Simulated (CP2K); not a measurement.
# BPH2Cl2 (SMILES PB(Cl)Cl): AM1, part 2 of 2

CP2K 2026.2. Earlier steps stand in the parts before.

**3. The distorted shape, same level**

Contents of molecule.inp:

```
&FORCE_EVAL
    METHOD Quickstep
    &DFT
        CHARGE 0
        MULTIPLICITY 1
        ! Quickstep
        &QS
            METHOD AM1
            EPS_DEFAULT 1.0E-10
            &SE
                &COULOMB
                    CUTOFF [angstrom] 50
                    RC_RANGE [angstrom] 0
                &END COULOMB
                &EXCHANGE
                    CUTOFF [angstrom] 50
                    RC_RANGE [angstrom] 0
                &END EXCHANGE
            &END SE
        &END QS
        &POISSON
            PERIODIC NONE
            POISSON_SOLVER ANALYTIC
        &END POISSON
        &SCF
            SCF_GUESS ATOMIC
            EPS_SCF 1.0E-07
            MAX_SCF 80
            ADDED_MOS 8
            &DIAGONALIZATION
                ALGORITHM STANDARD
            &END DIAGONALIZATION
            &MIXING
                METHOD DIRECT_P_MIXING
                ALPHA 0.4
            &END MIXING
        &END SCF
        ! extra output
        &PRINT
            &MOMENTS
                PERIODIC F
                REFERENCE COM
                MAX_MOMENT 1
            &END MOMENTS
            &MO ON
                ENERGIES T
                OCCUPATION_NUMBERS T
                NDIGITS 6
                &EACH
                    QS_SCF 0
                &END EACH
                ADD_LAST NUMERIC
            &END MO
            &HIRSHFELD OFF
            &END HIRSHFELD
        &END PRINT
    &END DFT
    &SUBSYS
        ! box in angstrom
        &CELL
            ABC [angstrom] 11.7 13.4 12.9
            PERIODIC NONE
        &END CELL
        &COORD
            UNIT bohr
            P     -1.7455551     1.2985990    -0.8780518
            B      0.1423757    -1.7044971    -0.2331828
            Cl     0.2387896    -2.9573855     2.7608993
            Cl     1.4292981    -3.3911154    -2.6907905
            H     -0.1122837     2.3894623    -2.5931294
            H     -0.7676256     2.9710841     1.5830992
        &END COORD
        &TOPOLOGY
            &CENTER_COORDINATES
            &END CENTER_COORDINATES
        &END TOPOLOGY
    &END SUBSYS
&END FORCE_EVAL

&GLOBAL
    PROJECT_NAME molecule
    RUN_TYPE ENERGY
    PRINT_LEVEL MEDIUM
&END GLOBAL
```

On the command line:

```
$ OMP_NUM_THREADS=1 cp2k.psmp -i molecule.inp -o molecule.out
```

The log of the run:

```text
CP2K| version string:                                       CP2K version 2026.2
 CP2K| Input file name                                              molecule.inp

 GLOBAL| Basis set file name                                           BASIS_SET
 GLOBAL| Potential file name                                           POTENTIAL
 GLOBAL| Coordinate file name                                      __STD_INPUT__
 GLOBAL| Method name                                                        CP2K
 GLOBAL| Project name                                                   molecule
 GLOBAL| Run type                                                         ENERGY
 GLOBAL| FFT library                                                       FFTW3
 GLOBAL| Diagonalization library                                       ScaLAPACK
 GLOBAL| Global print level                                               MEDIUM
 GLOBAL| Total number of message passing processes                             1
 GLOBAL| Number of threads for this process                                    1
 GLOBAL| CPU model name           Intel(R) Xeon(R) Platinum 8259CL CPU @ 2.50GHz

 CELL| Volume [angstrom^3]:                                          2022.462000
 CELL| Vector a [angstrom]:      11.700     0.000     0.000   |a| =    11.700000
 CELL| Vector b [angstrom]:       0.000    13.400     0.000   |b| =    13.400000
 CELL| Vector c [angstrom]:       0.000     0.000    12.900   |c| =    12.900000
 CELL| Angle (b,c), alpha [degree]:                                    90.000000
 CELL| Angle (a,c), beta  [degree]:                                    90.000000
 CELL| Angle (a,b), gamma [degree]:                                    90.000000
 CELL| Numerically orthorhombic:                                             YES
 CELL| Periodicity                                                          NONE

 GENERATE|  Preliminary Number of Bonds generated:                             0
 GENERATE|  Achieved consistency in connectivity generation.

                                   2008 - 2015

 SEMIEMPIRICAL|                             Coulomb Integral cutoff/taper values
 SEMIEMPIRICAL| Cutoff [a.u.]                                             94.486
 SEMIEMPIRICAL| Taper  [a.u.]                                             94.486
 SEMIEMPIRICAL| Range  [a.u.]                                              0.000

 SEMIEMPIRICAL|                            Exchange Integral cutoff/taper values
 SEMIEMPIRICAL| Cutoff [a.u.]                                             94.486
 SEMIEMPIRICAL| Taper  [a.u.]                                             94.486
 SEMIEMPIRICAL| Range  [a.u.]                                              0.000

 *** WARNING in qs_environment.F:2210 :: More added MOs requested than     ***
 *** available. The full set of unoccupied MOs will be used. Use           ***
 *** 'ADDED_MOS -1' to always use all available MOs and to get rid of this ***
 *** warning.                                                              ***

 ATOMIC KIND INFORMATION

  1. Atomic kind: P                                     Number of atoms:       1

     Orbital Basis Set                                         Phosphorus_STO-6G

       Number of orbital shell sets:                                           2
       Number of orbital shells:                                               2
       Number of primitive Cartesian functions:                               12
       Number of Cartesian basis functions:                                    4
       Number of spherical basis functions:                                    4
       Norm type:                                                              2

     AE Potential information for                                     Phosphorus
       Gaussian exponent of the core charge distribution:               1.779993
       Electronic configuration (s p d ...):                       2   3   0   0

  2. Atomic kind: B                                     Number of atoms:       1

     Orbital Basis Set                                              Boron_STO-6G

       Number of orbital shell sets:                                           2
       Number of orbital shells:                                               2
       Number of primitive Cartesian functions:                               12
       Number of Cartesian basis functions:                                    4
       Number of spherical basis functions:                                    4
       Norm type:                                                              2

     AE Potential information for                                          Boron
       Gaussian exponent of the core charge distribution:               2.974420
       Electronic configuration (s p d ...):                       2   1   0   0

  3. Atomic kind: Cl                                    Number of atoms:       2

     Orbital Basis Set                                           Chlorine_STO-6G

       Number of orbital shell sets:                                           2
       Number of orbital shells:                                               2
       Number of primitive Cartesian functions:                               12
       Number of Cartesian basis functions:                                    4
       Number of spherical basis functions:                                    4
       Norm type:                                                              2

     AE Potential information for                                       Chlorine
       Gaussian exponent of the core charge distribution:               2.040608
       Electronic configuration (s p d ...):                       2   5   0   0

  4. Atomic kind: H                                     Number of atoms:       2

     Orbital Basis Set                                           Hydrogen_STO-6G

       Number of orbital shell sets:                                           1
       Number of orbital shells:                                               1
       Number of primitive Cartesian functions:                                6
       Number of Cartesian basis functions:                                    1
       Number of spherical basis functions:                                    1
       Norm type:                                                              2

     AE Potential information for                                       Hydrogen
       Gaussian exponent of the core charge distribution:              12.500000
       Electronic configuration (s p d ...):                       1   0   0   0

 MOLECULE KIND INFORMATION

 All atoms are their own molecule, skipping detailed information

 TOTAL NUMBERS AND MAXIMUM NUMBERS

  Total number of            - Atomic kinds:                                   4
                             - Atoms:                                          6
                             - Shell sets:                                    10
                             - Shells:                                        10
                             - Primitive Cartesian functions:                 60
                             - Cartesian basis functions:                     18
                             - Spherical basis functions:                     18

  Maximum angular momentum of the orbital basis functions:                     1

 MODULE QUICKSTEP: ATOMIC COORDINATES IN ANGSTROM

   Atom Kind Element         X             Y             Z       Z(eff)     Mass
      1    1 P    15      5.009970      7.498324      5.966805   5.0000  30.9738
      2    2 B     5      6.009020      5.909154      6.308055   3.0000  10.8110
      3    3 Cl   17      6.060040      5.246154      7.892455   7.0000  35.4530
      4    3 Cl   17      6.690030      5.016635      5.007545   7.0000  35.4530
      5    4 H     1      5.874260      8.075584      5.059225   1.0000   1.0079
      6    4 H     1      5.527468      8.383365      7.269190   1.0000   1.0079

 SCF PARAMETERS         Density guess:                                    ATOMIC
                        --------------------------------------------------------
                        max_scf:                                              80
                        max_scf_history:                                       0
                        max_diis:                                              4
                        --------------------------------------------------------
                        eps_scf:                                        1.00E-07
                        eps_scf_history:                                0.00E+00
                        eps_diis:                                       1.00E-01
                        eps_eigval:                                     1.00E-05
                        --------------------------------------------------------
                        level_shift [a.u.]:                             0.000000
                        added MOs                                         6    0
                        --------------------------------------------------------
                        Mixing method:                           DIRECT_P_MIXING
                        --------------------------------------------------------
                        No outer SCF

 PW_GRID| Information for grid number                                          1
 PW_GRID| Cutoff [a.u.]                                                      1.0
 PW_GRID| spherical cutoff:                                                   NO
 PW_GRID|   Bounds   1             -4       4                Points:           9
 PW_GRID|   Bounds   2             -6       5                Points:          12
 PW_GRID|   Bounds   3             -6       5                Points:          12
 PW_GRID| Volume element (a.u.^3)   10.53         Volume (a.u.^3)     13648.2503
 PW_GRID| Grid span                                                    FULLSPACE

 POISSON| Solver                                                        ANALYTIC
 POISSON| Periodicity                                                       NONE

 Extrapolation method: initial_guess

 Number of electrons:                                                         24
 Number of occupied orbitals:                                                 12
 Number of molecular orbitals:                                                18

 Number of orbital functions:                                                 18
 Number of independent orbital functions:                                     18

 SCF WAVEFUNCTION OPTIMIZATION

  Step     Update method      Time    Convergence         Total energy    Change
  ------------------------------------------------------------------------------
     1 P_Mix/Diag. 0.40E+00    0.0     0.75121738       -32.3527747495 -3.24E+01
     2 P_Mix/Diag. 0.40E+00    0.0     0.45190020       -33.4980714365 -1.15E+00
     3 P_Mix/Diag. 0.40E+00    0.0     0.27072590       -34.3023494235 -8.04E-01
     4 P_Mix/Diag. 0.40E+00    0.0     0.16210205       -34.8362422537 -5.34E-01
     5 P_Mix/Diag. 0.40E+00    0.0     0.11531265       -35.1793680980 -3.43E-01
     6 P_Mix/Diag. 0.40E+00    0.0     0.09471398       -35.3956747559 -2.16E-01
     7 DIIS/Diag.  0.99E-02    0.0     0.13948174       -35.5304342974 -1.35E-01
     8 P_Mix/Diag. 0.40E+00    0.0     0.00178146       -35.7465207171 -2.16E-01
     9 DIIS/Diag.  0.13E-03    0.0     0.00134042       -35.7465242218 -3.50E-06
    10 DIIS/Diag.  0.28E-03    0.0     0.00059842       -35.7465329110 -8.69E-06
    11 DIIS/Diag.  0.41E-03    0.0     0.00067454       -35.7465306349  2.28E-06
    12 DIIS/Diag.  0.26E-03    0.0     0.00052348       -35.7465326724 -2.04E-06
    13 DIIS/Diag.  0.35E-03    0.0     0.00184673       -35.7465306613  2.01E-06
    14 DIIS/Diag.  0.14E-04    0.0     0.00012577       -35.7465350226 -4.36E-06
    15 DIIS/Diag.  0.27E-05    0.0     0.00001829       -35.7465350266 -4.01E-09
    16 DIIS/Diag.  0.13E-05    0.0     0.00000550       -35.7465350268 -2.06E-10
    17 DIIS/Diag.  0.19E-06    0.0     0.00000035       -35.7465350268 -3.99E-11
    18 DIIS/Diag.  0.12E-06    0.0     0.00000026       -35.7465350268 -3.06E-13
    19 DIIS/Diag.  0.70E-07    0.0     0.00000014       -35.7465350268 -1.14E-13
    20 DIIS/Diag.  0.58E-07    0.0     0.00000005       -35.7465350268 -2.84E-14

  *** SCF run converged in    20 steps ***

  Core-core repulsion energy [eV]:                           1147.90248293827585
  Core Hamiltonian energy [eV]:                             -1559.69461164637346
  Two-electron integral energy [eV]:                        -1121.84111489655083
  Electronic energy [eV]:                                   -2120.61516909464899

  Total energy [eV]:                                         -972.71268615637302

  Atomic reference energy [eV]:                               971.53831340153181
  Heat of formation [kcal/mol]:                               -27.08168123117275

 MO| EIGENVALUES AND OCCUPATION NUMBERS
 MO|
 MO|  Index      Eigenvalue [a.u.]        Eigenvalue [eV]             Occupation
 MO|      1              -1.394936             -37.958144               2.000000
 MO|      2              -1.382288             -37.613978               2.000000
 MO|      3              -0.870680             -23.692415               2.000000
 MO|      4              -0.722295             -19.654658               2.000000
 MO|      5              -0.584030             -15.892263               2.000000
 MO|      6              -0.527975             -14.366935               2.000000
 MO|      7              -0.512448             -13.944406               2.000000
 MO|      8              -0.464125             -12.629482               2.000000
 MO|      9              -0.459939             -12.515568               2.000000
 MO|     10              -0.447752             -12.183951               2.000000
 MO|     11              -0.427282             -11.626931               2.000000
 MO|     12              -0.383826             -10.444433               2.000000
 MO|     13              -0.038539              -1.048699               0.000000
 MO|     14              -0.003595              -0.097812               0.000000
 MO|     15               0.025255               0.687230               0.000000
 MO|     16               0.050404               1.371574               0.000000
 MO|     17               0.094203               2.563384               0.000000
 MO|     18               0.106395               2.895156               0.000000
 MO| Sum:                                                              24.000000
 MO| E(Fermi):           -0.383826 a.u.        -10.444433 eV
 MO| Band gap:            0.345287 a.u.          9.395734 eV

 POPULATION ANALYSIS

  # Atom   Element   Kind        Atomic population                    Net charge
       1      P         1                 5.135646                     -0.135646
       2      B         2                 2.825589                      0.174411
       3      Cl        3                 7.098953                     -0.098953
       4      Cl        3                 7.098714                     -0.098714
       5      H         4                 0.938902                      0.061098
       6      H         4                 0.902195                      0.097805
 # Total charge                          24.000000                      0.000000

 SE_DIPOLE| Dipole type                                             non-periodic
 SE_DIPOLE| Moment [a.u.]          -0.71988432      -0.63211120      -0.13729997
 SE_DIPOLE| Moment [Debye]         -1.82976326      -1.60666626      -0.34898169
 SE_DIPOLE| Derivative [a.u.]       0.00000000       0.00000000       0.00000000

 ENERGY| Total FORCE_EVAL ( QS ) energy [hartree]            -35.746535026810413

 MEMORY| Estimated peak process memory [MiB]                                 187

 -------------------------------------------------------------------------------
 ----                             MULTIGRID INFO                            ----
 -------------------------------------------------------------------------------
 total grid count     :          1806              cutoff [a.u.]            1.00

 -------------------------------------------------------------------------------
 -                                                                             -
 -                                T I M I N G                                  -
 -                                                                             -
 -------------------------------------------------------------------------------
 SUBROUTINE                       CALLS  ASD         SELF TIME        TOTAL TIME
                                MAXIMUM       AVERAGE  MAXIMUM  AVERAGE  MAXIMUM
 CP2K                                 1  1.0    0.007    0.007    0.089    0.089
 qs_energies                          1  2.0    0.000    0.000    0.073    0.073
 scf_env_do_scf                       1  3.0    0.000    0.000    0.070    0.070
 scf_env_do_scf_inner_loop           20  4.0    0.002    0.002    0.070    0.070
 qs_scf_new_mos                      20  5.0    0.000    0.000    0.054    0.054
 calculate_dm_sparse                 20  6.0    0.000    0.000    0.031    0.031
 cp_dbcsr_plus_fm_fm_t               20  7.0    0.000    0.000    0.031    0.031
 dbcsr_multiply_generic              20  8.0    0.001    0.001    0.022    0.022
 make_m2s                            40  9.0    0.001    0.001    0.012    0.012
 qs_ks_update_qs_env                 20  5.0    0.000    0.000    0.012    0.012
 rebuild_ks_matrix                   20  6.0    0.000    0.000    0.011    0.011
 build_se_fock_matrix                20  7.0    0.000    0.000    0.011    0.011
 dbcsr_complete_redistribute         60  8.3    0.003    0.003    0.010    0.010
 build_fock_matrix_coulomb           20  8.0    0.002    0.002    0.009    0.009
 eigensolver_simple                  20  6.0    0.001    0.001    0.008    0.008
 -------------------------------------------------------------------------------

 -------------------------------------------------------------------------------
```

Wall time 1.2 s (1 thread of Intel Xeon Platinum 8259CL at 2.50GHz (Skylake/Cascade Lake), shared host); peak memory 0.19 GiB.

**4. Outcome**

This closing draws on all 2 parts.

At AM1:

| quantity | value |
| --- | --- |
| first shape: total energy | -35.77237 Eh |
| first shape: dipole moment | 2.28 D |
| first shape: HOMO energy | -10.48 eV |
| first shape: LUMO energy | -1.05 eV |
| first shape: HOMO–LUMO gap | 9.43 eV |
| first shape: heat of formation | -43.3 kcal/mol |
| distorted shape: total energy | -35.74654 Eh |
| distorted shape: dipole moment | 2.46 D |
| distorted shape: HOMO energy | -10.44 eV |
| distorted shape: LUMO energy | -1.05 eV |
| distorted shape: HOMO–LUMO gap | 9.40 eV |
| distorted shape: heat of formation | -27.1 kcal/mol |
| energy change with the P1–H6 bond stretched from 1.381 to 1.658 Å | 0.703 eV |

In words: With the P1–H6 bond stretched from 1.381 to 1.658 Å the energy rises by 0.70 eV (16.2 kcal/mol). The first shape isn't relaxed at this level, so the change isn't measured from a minimum.
